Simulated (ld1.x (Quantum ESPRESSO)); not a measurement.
**Ge: generating and testing a PAW potential**

Do these settings give a usable potential? It is generated, then checked for transferability, scattering, ghosts and hardness.

Program: ld1.x (Quantum ESPRESSO) 7.5. Reference atom: LDA (PW92), scalar-relativistic, spherical and spin-unpolarised. All values are calculated.

## (1) The atom and the settings

Typed settings, in words:

```json
{
 "element": "germanium (Ge, Z = 32)",
 "type": "PAW",
 "frozen core": "[Ne]",
 "valence charge": "22",
 "reference configuration": "3s2 3p6 3d10 4s2 4p2",
 "partial waves": "3s (bound): rcut 0.90, rcutus 0.95 bohr; 4s (bound): rcut 0.90, rcutus 0.95 bohr; 3p (bound): rcut 0.95, rcutus 1.20 bohr; 4p (bound): rcut 0.95, rcutus 1.20 bohr; 3d (bound): rcut 1.30, rcutus 1.40 bohr; 3d channel at -1.1 Ry: rcut 1.30, rcutus 1.40 bohr; 4f channel at -0.15 Ry: rcut 0.95, rcutus 1.05 bohr; 4f channel at 0.9 Ry: rcut 0.95, rcutus 1.05 bohr",
 "local potential": "all-electron potential smoothed inside 1.00 bohr (lloc = -1)",
 "core correction": "Bessel-smoothed model core inside 0.85 bohr",
 "augmentation charge": "PSQ, inside the norm-conserving radii"
}
```

The outer shells as boxes (Hund's rule for the drawing; the calculation is spin-unpolarised):

```
[Ne] core
3s [↑↓]
3p [↑↓][↑↓][↑↓]
3d [↑↓][↑↓][↑↓][↑↓][↑↓]
4s [↑↓]
4p [↑ ][↑ ][  ]
```

The nodes and maxima of the atom's own shells, from an earlier all-electron run, set the scale for the radii.

All-electron outer shells of the reference configuration (LDA (PW92), scalar-relativistic, ld1.x):

```json
{"shell": "2s", "level (eV)": "-1369.45", "outermost node (bohr)": "0.06", "outermost maximum (bohr)": "0.18"}
{"shell": "2p", "level (eV)": "-1198.05", "outermost node (bohr)": "–", "outermost maximum (bohr)": "0.14"}
{"shell": "3s", "level (eV)": "-167.74", "outermost node (bohr)": "0.26", "outermost maximum (bohr)": "0.54"}
{"shell": "3p", "level (eV)": "-115.39", "outermost node (bohr)": "0.23", "outermost maximum (bohr)": "0.54"}
{"shell": "3d", "level (eV)": "-29.56", "outermost node (bohr)": "–", "outermost maximum (bohr)": "0.50"}
{"shell": "4s", "level (eV)": "-11.95", "outermost node (bohr)": "0.77", "outermost maximum (bohr)": "1.73"}
{"shell": "4p", "level (eV)": "-4.05", "outermost node (bohr)": "0.82", "outermost maximum (bohr)": "2.19"}
```

## (2) The generation run

File Ge.in:

```
 &input
   title='Ge', zed=32., rel=1, dft='PW', iswitch=3,
   config='[Ar] 3d10 4s2 4p2 4f-2',
   nld=4, rlderiv=1.55, eminld=-14.0, emaxld=5.0, deld=0.04
 /
 &inputp
   pseudotype=3, lpaw=.true., tm=.true., lloc=-1, rcloc=1.00,
   nlcc=.true., new_core_ps=.true., rcore=0.85,
   which_augfun='PSQ', rmatch_augfun_nc=.true.,
   file_pseudopw='Ge.UPF', file_wfcaegen='ae.wfc', file_wfcncgen='nc.wfc', file_beta='beta', file_chi='chi', file_wfcusgen='us.wfc'
 /
8
3S  1  0   2.00   0.00  0.90  0.95  0.0
4S  2  0   2.00   0.00  0.90  0.95  0.0
3P  2  1   6.00   0.00  0.95  1.20  0.0
4P  3  1   2.00   0.00  0.95  1.20  0.0
3D  3  2  10.00   0.00  1.30  1.40  0.0
3D  3  2   0.00  -1.10  1.30  1.40  0.0
4F  4  3  -2.00  -0.15  0.95  1.05  0.0
4F  4  3  -2.00   0.90  0.95  1.05  0.0
 &test
   configts(1)='3s2 3p6 3d10 4s2 4p2'
 /
```

The run is started by

```console
ld1.x < Ge.in > Ge.out
```

The output, Ge.out (without the banner and most projector matrices):

```text
     Program LD1 v.7.5
     --------------------------- All-electron run ----------------------------

     Ge
     scalar relativistic calculation

     atomic number is 32.00
     dft =PW   lsd =0 sic =0 latt =0  beta=0.20 tr2=1.0E-14
     Exchange-correlation= PW
                           (   1   4   0   0   0   0   0)
     mesh =1207 r(mesh) = 100.41023 a.u. xmin = -7.00 dx = 0.01250
     1 Ry =  13.60569312 eV, c = 137.03599908

     n l     nl                  e(Ry)          e(Ha)          e(eV)
     1 0     1S 1( 2.00)      -804.1600      -402.0800    -10941.1542
     2 0     2S 1( 2.00)      -100.6525       -50.3263     -1369.4476
     2 1     2P 1( 6.00)       -88.0554       -44.0277     -1198.0551
     3 0     3S 1( 2.00)       -12.3286        -6.1643      -167.7390
     3 1     3P 1( 6.00)        -8.4807        -4.2403      -115.3856
     3 2     3D 1(10.00)        -2.1726        -1.0863       -29.5594
     4 0     4S 1( 2.00)        -0.8780        -0.4390       -11.9457
     4 1     4P 1( 2.00)        -0.2974        -0.1487        -4.0467

     final scf error:  4.4E-15 reached in  30 iterations

     Etot =   -4191.798606 Ry,   -2095.899303 Ha,  -57032.325467 eV

     Ekin =    4266.105442 Ry,    2133.052721 Ha,   58043.321479 eV
     Encl =  -10108.759696 Ry,   -5054.379848 Ha, -137536.682276 eV
     Eh   =    1803.887856 Ry,     901.943928 Ha,   24543.144598 eV
     Exc  =    -153.032209 Ry,     -76.516104 Ha,   -2082.109269 eV

     normalization and overlap integrals

     s(1S/1S) =  1.000000  <r> =   0.0471  <r2> =    0.0030  r(max) =   0.0309
     s(2S/2S) =  1.000000  <r> =   0.2104  <r2> =    0.0522  r(max) =   0.1754
     s(2P/2P) =  1.000000  <r> =   0.1839  <r2> =    0.0414  r(max) =   0.1418
     s(3S/3S) =  1.000000  <r> =   0.6254  <r2> =    0.4515  r(max) =   0.5402
     s(3P/3P) =  1.000000  <r> =   0.6478  <r2> =    0.4946  r(max) =   0.5402
     s(3D/3D) =  1.000000  <r> =   0.7371  <r2> =    0.6984  r(max) =   0.5012
     s(4S/4S) =  1.000000  <r> =   2.1062  <r2> =    5.1381  r(max) =   1.7277
     s(4P/4P) =  1.000000  <r> =   2.8795  <r2> =    9.9101  r(max) =   2.1908

     ------------------------ End of All-electron run ------------------------

     --------------------- Generating PAW atomic setup --------------------

      Generating local potential from pseudized AE potential:
      Matching radius rcloc =   1.0000

      Local pseudo, rcloc= 1.009 Estimated cut-off energy=    24.13 Ry

      Computing core charge for nlcc:

       r > 0.86 : true rho core
      Core charge pseudized with two Bessel functions
      Integrated core pseudo-charge :   0.02
      Wfc-us  3S rcutus= 0.960  Estimated cut-off energy=    57.70 Ry
      Wfc-us  4S rcutus= 0.960  Estimated cut-off energy=   115.60 Ry
      Wfc-us  3P rcutus= 1.202  Estimated cut-off energy=    59.49 Ry
      Wfc-us  4P rcutus= 1.202  Estimated cut-off energy=   113.01 Ry
      Wfc-us  3D rcutus= 1.397  Estimated cut-off energy=    61.11 Ry
      Wfc-us  3D rcutus= 1.397  Estimated cut-off energy=    97.61 Ry
      Wfc-us  4F rcutus= 1.061  Estimated cut-off energy=   123.87 Ry
      Wfc-us  4F rcutus= 1.061  Estimated cut-off energy=   124.65 Ry

     Required augmentation: PSQ   radius:    1.400000

     Q pseudized with Bessel functions
     Expected ecutrho=     626.1932 due to l1=  3   l2=  3

     Estimated PAW energy = -685.945481 Ryd

     The PAW screened D coefficients
     9.24383     4.06498     0.00000     0.00000     0.00000     0.00000
     0.00000     0.00000
     4.06498     1.37667     0.00000     0.00000     0.00000     0.00000
     0.00000     0.00000
     0.00000     0.00000    -5.60464     0.46410     0.00000     0.00000
     0.00000     0.00000
     0.00000     0.00000     0.46410    -0.64509     0.00000     0.00000
     0.00000     0.00000
     0.00000     0.00000     0.00000     0.00000    -2.79217    -1.45672
     0.00000     0.00000
     0.00000     0.00000     0.00000     0.00000    -1.45672    -1.05655
     0.00000     0.00000
     0.00000     0.00000     0.00000     0.00000     0.00000     0.00000
    -0.11585    -0.12176
     0.00000     0.00000     0.00000     0.00000     0.00000     0.00000
    -0.12176    -0.12751

     The PAW descreened D coefficients (US)
    -0.46158    -1.18158     0.00000     0.00000     0.00000     0.00000
     0.00000     0.00000
    -1.18158    -0.92733     0.00000     0.00000     0.00000     0.00000
     0.00000     0.00000
     0.00000     0.00000     5.80820    -1.08551     0.00000     0.00000
     0.00000     0.00000
     0.00000     0.00000    -1.08551    -5.00356     0.00000     0.00000
     0.00000     0.00000
     0.00000     0.00000     0.00000     0.00000    13.94444     6.03315
     0.00000     0.00000
     0.00000     0.00000     0.00000     0.00000     6.03315     1.86703
     0.00000     0.00000
     0.00000     0.00000     0.00000     0.00000     0.00000     0.00000
     0.21526     0.21399
     0.00000     0.00000     0.00000     0.00000     0.00000     0.00000
     0.21399     0.21327

     ------------------- End of pseudopotential generation -------------------

     [... the all-electron block is printed once more ...]


     Computing logarithmic derivative in   1.55354
     Computing logarithmic derivative in   1.55354
     Computing the partial wave expansion
     R is outside the sphere for l=    0 j= 0.00
     R is outside the sphere for l=    0 j= 0.00
     R is outside the sphere for l=    1 j= 0.00
     R is outside the sphere for l=    1 j= 0.00
     R is outside the sphere for l=    2 j= 0.00
     R is outside the sphere for l=    2 j= 0.00
     R is outside the sphere for l=    3 j= 0.00
     R is outside the sphere for l=    3 j= 0.00

     ---------------------- Testing the pseudopotential ----------------------

     Ge
     scalar relativistic calculation

     atomic number is 32.00   valence charge is 22.00
     dft = SLA  PW   NOGX NOGC   lsd =0 sic =0 latt =0  beta=0.20 tr2=1.0E-14
     mesh =1207 r(mesh) = 100.41023 xmin = -7.00 dx = 0.01250

     n l     nl             e AE (Ry)        e PS (Ry)    De AE-PS (Ry)
     1 0     3S   1( 2.00)      -12.32859      -12.32840       -0.00019
     2 1     3P   1( 6.00)       -8.48068       -8.48051       -0.00018
     3 2     3D   1(10.00)       -2.17258       -2.17244       -0.00014
     2 0     4S   1( 2.00)       -0.87799       -0.87795       -0.00004
     3 1     4P   1( 2.00)       -0.29743       -0.29741       -0.00002

     eps = 9.3E-15  iter =  9

     Etot =   -4191.798606 Ry,   -2095.899303 Ha,  -57032.325467 eV
     Etotps =  -685.945388 Ry,    -342.972694 Ha,   -9332.762445 eV

     Ekin =     648.451705 Ry,     324.225852 Ha,    8822.634900 eV
     Encl =   -1685.532341 Ry,    -842.766171 Ha,  -22932.835785 eV
     Ehrt =     504.168209 Ry,     252.084104 Ha,    6859.557932 eV
     Ecxc =    -153.032960 Ry,     -76.516480 Ha,   -2082.119491 eV
     (Ecc =      -0.010149 Ry,      -0.005074 Ha,      -0.138083 eV)

     ---------------------- End of pseudopotential test ----------------------
```

Wall time 1.8 s (1 thread, shared host). This counts the later configuration tests of the new file too.

All-electron and pseudo partial waves u(r) = r·R(r), from the program's wave files:

| r (bohr) | 3d AE | 3d PS |
| --- | --- | --- |
| 0.070 | 0.0754 | 0.0012 |
| 0.140 | 0.3216 | 0.0097 |
| 0.210 | 0.6139 | 0.0315 |
| 0.280 | 0.8595 | 0.0705 |
| 0.350 | 1.0270 | 0.1281 |
| 0.420 | 1.1187 | 0.2026 |
| 0.490 | 1.1498 | 0.2896 |
| 0.560 | 1.1380 | 0.3825 |
| 0.630 | 1.0980 | 0.4735 |
| 0.700 | 1.0412 | 0.5551 |
| 0.770 | 0.9754 | 0.6203 |
| 0.840 | 0.9058 | 0.6644 |
| 0.910 | 0.8357 | 0.6852 |
| 0.980 | 0.7673 | 0.6831 |
| 1.050 | 0.7019 | 0.6613 |
| 1.120 | 0.6403 | 0.6245 |
| 1.190 | 0.5828 | 0.5785 |
| 1.260 | 0.5295 | 0.5290 |
| 1.330 | 0.4804 | 0.4804 |
| 1.400 | 0.4354 | 0.4354 |
| 1.470 | 0.3942 | 0.3942 |
| 1.540 | 0.3567 | 0.3567 |
| 1.610 | 0.3226 | 0.3226 |
| 1.680 | 0.2915 | 0.2915 |
| 1.750 | 0.2634 | 0.2634 |
| 1.820 | 0.2379 | 0.2379 |

## (3) Transferability test

File Ge.test.in:

```
 &input
   title='Ge', zed=32., rel=1, dft='PW', iswitch=2,
   config='[Ar] 3d10 4s2 4p2 4f-2'
 /
 &test
   file_pseudo='Ge.UPF', nconf=10,
   configts(1)='3s2 3p6 3d10 4s2 4p2',
   configts(2)='3s2 3p6 3d10 4s2 4p1',
   configts(3)='3s2 3p6 3d10 4s2 4p0',
   configts(4)='3s2 3p6 3d10 4s1 4p0',
   configts(5)='3s2 3p6 3d10 4s1 4p3',
   configts(6)='3s2 3p6 3d10 4s1 4p2',
   configts(7)='3s2 3p6 3d10 4s0 4p4',
   configts(8)='3s2 3p5 3d10 4s2 4p2',
   configts(9)='3s2 3p6 3d10 4s2 4p2', lsdts(9)=1,
   configts(10)='3s2 3p6 3d10 4s2 4p1', lsdts(10)=1
 /
```

The run is started by

```console
ld1.x < Ge.test.in > Ge.test.out
```

Ge.test.out, the pseudopotential blocks:

```text
     ---------------------- Testing the pseudopotential ----------------------

     Ge
     scalar relativistic calculation

     atomic number is 32.00   valence charge is 22.00
     dft =SLA  PW   NOGX NOGC   lsd =0 sic =0 latt =0  beta=0.20 tr2=1.0E-14
     mesh =1207 r(mesh) = 100.41023 xmin = -7.00 dx = 0.01250

     n l     nl             e AE (Ry)        e PS (Ry)    De AE-PS (Ry)
     1 0     3S   1( 2.00)      -12.32859      -12.32840       -0.00019
     2 1     3P   1( 6.00)       -8.48068       -8.48051       -0.00018
     3 2     3D   1(10.00)       -2.17258       -2.17244       -0.00014
     2 0     4S   1( 2.00)       -0.87799       -0.87795       -0.00004
     3 1     4P   1( 2.00)       -0.29743       -0.29741       -0.00002

     eps = 9.3E-15  iter =  9

     Etot =   -4191.798606 Ry,   -2095.899303 Ha,  -57032.325467 eV
     Etotps =  -685.945388 Ry,    -342.972694 Ha,   -9332.762445 eV

     Ekin =     648.451705 Ry,     324.225852 Ha,    8822.634900 eV
     Encl =   -1685.532341 Ry,    -842.766171 Ha,  -22932.835785 eV
     Ehrt =     504.168209 Ry,     252.084104 Ha,    6859.557932 eV
     Ecxc =    -153.032960 Ry,     -76.516480 Ha,   -2082.119491 eV
     (Ecc =      -0.010149 Ry,      -0.005074 Ha,      -0.138083 eV)

     ---------------------- End of pseudopotential test ----------------------

     ---------------------- Testing the pseudopotential ----------------------

     Ge
     [...]
     n l     nl             e AE (Ry)        e PS (Ry)    De AE-PS (Ry)
     1 0     3S   1( 2.00)      -12.99607      -12.99565       -0.00042
     2 1     3P   1( 6.00)       -9.14815       -9.14774       -0.00041
     3 2     3D   1(10.00)       -2.83827       -2.83795       -0.00032
     2 0     4S   1( 2.00)       -1.48042       -1.48034       -0.00008
     3 1     4P   1( 1.00)       -0.84292       -0.84282       -0.00010

     eps = 1.3E-15  iter = 25

     Etot =   -4191.237781 Ry,   -2095.618890 Ha,  -57024.695050 eV
     Etotps =  -685.384534 Ry,    -342.692267 Ha,   -9325.131643 eV
     dEtot_ae =       0.560825 Ry
     dEtot_ps =       0.560854 Ry,   Delta E=      -0.000028 Ry

     [...]
     ---------------------- End of pseudopotential test ----------------------

     ---------------------- Testing the pseudopotential ----------------------

     Ge
     [...]
     n l     nl             e AE (Ry)        e PS (Ry)    De AE-PS (Ry)
     1 0     3S   1( 2.00)      -13.80384      -13.80395        0.00011
     2 1     3P   1( 6.00)       -9.95571       -9.95579        0.00008
     3 2     3D   1(10.00)       -3.64177       -3.64207        0.00030
     2 0     4S   1( 2.00)       -2.17788       -2.17789        0.00001
     3 1     4P   1( 0.00)       -1.47859       -1.47829       -0.00030

     eps = 8.0E-15  iter = 21

     Etot =   -4190.083132 Ry,   -2095.041566 Ha,  -57008.985260 eV
     Etotps =  -684.229894 Ry,    -342.114947 Ha,   -9309.421958 eV
     dEtot_ae =       1.715474 Ry
     dEtot_ps =       1.715494 Ry,   Delta E=      -0.000020 Ry

     [...]
     ---------------------- End of pseudopotential test ----------------------

     ---------------------- Testing the pseudopotential ----------------------

     Ge
     [...]
     n l     nl             e AE (Ry)        e PS (Ry)    De AE-PS (Ry)
     1 0     3S   1( 2.00)      -14.83960      -14.83944       -0.00015
     2 1     3P   1( 6.00)      -10.99032      -10.99016       -0.00015
     3 2     3D   1(10.00)       -4.66587       -4.66580       -0.00007
     2 0     4S   1( 1.00)       -3.00586       -3.00593        0.00007
     3 1     4P   1( 0.00)       -2.23564       -2.23599        0.00035

     eps = 4.9E-15  iter =  9

     Etot =   -4187.494877 Ry,   -2093.747438 Ha,  -56973.770244 eV
     Etotps =  -681.641319 Ry,    -340.820659 Ha,   -9274.202601 eV
     dEtot_ae =       4.303730 Ry
     dEtot_ps =       4.304069 Ry,   Delta E=      -0.000340 Ry

     [...]
     ---------------------- End of pseudopotential test ----------------------

     ---------------------- Testing the pseudopotential ----------------------

     Ge
     [...]
     n l     nl             e AE (Ry)        e PS (Ry)    De AE-PS (Ry)
     1 0     3S   1( 2.00)      -12.45879      -12.45423       -0.00456
     2 1     3P   1( 6.00)       -8.61044       -8.60610       -0.00434
     3 2     3D   1(10.00)       -2.29897       -2.29441       -0.00455
     2 0     4S   1( 1.00)       -0.94891       -0.94799       -0.00092
     3 1     4P   1( 3.00)       -0.34711       -0.34701       -0.00010

     eps = 8.5E-15  iter = 19

     Etot =   -4191.207254 Ry,   -2095.603627 Ha,  -57024.279707 eV
     Etotps =  -685.354337 Ry,    -342.677168 Ha,   -9324.720783 eV
     dEtot_ae =       0.591353 Ry
     dEtot_ps =       0.591051 Ry,   Delta E=       0.000301 Ry

     [...]
     ---------------------- End of pseudopotential test ----------------------

     ---------------------- Testing the pseudopotential ----------------------

     Ge
     [...]
     n l     nl             e AE (Ry)        e PS (Ry)    De AE-PS (Ry)
     1 0     3S   1( 2.00)      -13.12612      -13.12117       -0.00495
     2 1     3P   1( 6.00)       -9.27770       -9.27298       -0.00472
     3 2     3D   1(10.00)       -2.96429       -2.95939       -0.00490
     2 0     4S   1( 1.00)       -1.55267       -1.55166       -0.00102
     3 1     4P   1( 2.00)       -0.89974       -0.89968       -0.00006

     eps = 3.1E-15  iter = 20

     Etot =   -4190.592552 Ry,   -2095.296276 Ha,  -57015.916270 eV
     Etotps =  -684.739658 Ry,    -342.369829 Ha,   -9316.357654 eV
     dEtot_ae =       1.206054 Ry
     dEtot_ps =       1.205730 Ry,   Delta E=       0.000324 Ry

     [...]
     ---------------------- End of pseudopotential test ----------------------

     ---------------------- Testing the pseudopotential ----------------------

     Ge
     [...]
     n l     nl             e AE (Ry)        e PS (Ry)    De AE-PS (Ry)
     1 0     3S   1( 2.00)      -12.57981      -12.56555       -0.01426  !
     2 1     3P   1( 6.00)       -8.73098       -8.71734       -0.01364  !
     3 2     3D   1(10.00)       -2.41612       -2.40196       -0.01415  !
     2 0     4S   1( 0.00)       -1.01257       -1.00949       -0.00308
     3 1     4P   1( 4.00)       -0.39187       -0.39143       -0.00043

     eps = 3.7E-15  iter = 19

     Etot =   -4190.595872 Ry,   -2095.297936 Ha,  -57015.961434 eV
     Etotps =  -684.744552 Ry,    -342.372276 Ha,   -9316.424247 eV
     dEtot_ae =       1.202734 Ry
     dEtot_ps =       1.200835 Ry,   Delta E=       0.001899 Ry

     [...]
     ---------------------- End of pseudopotential test ----------------------
```

3 tests gave no usable energy difference (3s2 3p5 3d10 4s2 4p2); the test run stopped with "negative rho".

The tests as a table, with energies relative to 3s2 3p6 3d10 4s2 4p2.

```csv
valence configuration,charge,ΔE all-electron (eV),error AE − PS (meV)
3s2 3p6 3d10 4s2 4p1,+1,7.630,-0.4
3s2 3p6 3d10 4s2 4p0,+2,23.340,-0.3
3s2 3p6 3d10 4s1 4p0,+3,58.555,-4.6
3s2 3p6 3d10 4s1 4p3,0,8.046,+4.1
3s2 3p6 3d10 4s1 4p2,+1,16.409,+4.4
3s2 3p6 3d10 4s0 4p4,0,16.364,+26
```

## (4) Logarithmic derivatives

Taken from the files of the generation run. The phase is arctan(r·u′/u) with u = r·R, unwrapped, with energies in Ry. A pole is an energy at which the radial function vanishes at the test radius. The pseudo phase is shifted by a multiple of π to meet the all-electron one at the reference energy. Levels narrower than the energy grid can be missing from the poles. Left out: s, p, where the overlap operator is not positive , so their phases aren't trusted. The last column is the largest difference on the grid between −1 and +1 Ry.

```tsv
channel	radius (bohr)	reference (Ry)	poles AE	poles PS	window around the reference with phases within 0.05 rad (Ry)	largest difference near zero (rad)
d	1.55	-2.17	-1.73	-1.73	below 4.5	0.001
f	1.55	-0.15	none	none	the whole range	0.000
```

Phases (rad) along the scan:

| E (Ry) | d AE | d PS | f AE | f PS |
| --- | --- | --- | --- | --- |
| -14.00 | 1.398 | 1.398 | 1.415 | 1.415 |
| -13.04 | 1.391 | 1.391 | 1.410 | 1.410 |
| -12.08 | 1.384 | 1.384 | 1.405 | 1.405 |
| -11.12 | 1.376 | 1.376 | 1.399 | 1.399 |
| -10.16 | 1.367 | 1.366 | 1.393 | 1.393 |
| -9.20 | 1.355 | 1.355 | 1.387 | 1.387 |
| -8.24 | 1.342 | 1.342 | 1.379 | 1.379 |
| -7.28 | 1.325 | 1.325 | 1.371 | 1.371 |
| -6.32 | 1.304 | 1.304 | 1.361 | 1.361 |
| -5.36 | 1.273 | 1.273 | 1.350 | 1.350 |
| -4.40 | 1.222 | 1.222 | 1.337 | 1.337 |
| -3.44 | 1.103 | 1.102 | 1.322 | 1.322 |
| -2.48 | -0.035 | -0.035 | 1.304 | 1.304 |
| -1.52 | -1.644 | -1.644 | 1.281 | 1.281 |
| -0.56 | -1.803 | -1.803 | 1.252 | 1.252 |
| 0.40 | -1.898 | -1.898 | 1.213 | 1.213 |
| 1.36 | -2.003 | -2.004 | 1.159 | 1.159 |
| 2.32 | -2.161 | -2.165 | 1.079 | 1.079 |
| 3.28 | -2.459 | -2.474 | 0.946 | 0.945 |
| 4.24 | -3.073 | -3.116 | 0.694 | 0.694 |

## (5) Plane-wave convergence, by spherical Bessel functions

A separate test, outside the generator: the pseudo-atom's Hamiltonian at the reference potential is diagonalised in spherical Bessel functions j_l(qr) that vanish at 20 bohr, with q² up to the cutoff.

No cutoffs are read. The overlap operator is not positive in s, p (lowest eigenvalue -0.082), so the test is not defined there. The ghost test is not conclusive.

## (6) Outcome

| quantity | value |
| --- | --- |
| cutoffs | not determined |
| bound ghosts | not determined |
| largest test error (AE − PS) | +26 meV, for 3s2 3p6 3d10 4s0 4p4 (3 tests unsolved) |
| largest phase difference near zero energy, channels read | 0.001 rad |
| lowest eigenvalue of the overlap (Bessel basis) | -0.082 (p) |
| density cutoff estimated by the generator | 626 Ry |

The overlap operator is not positive definite in s, p, so a plane-wave run would break down once the basis is large enough. By total energies transferability is fair where solved: the largest error is 26 meV on 16.4 eV, for 3s2 3p6 3d10 4s0 4p4. The test run broke off, so later configurations gave nothing; the verdict rests on few tests. No cutoffs are read. Ghosts could not be judged. Near zero energy the phases of the channels with partial waves that could be evaluated agree within 0.001 rad.
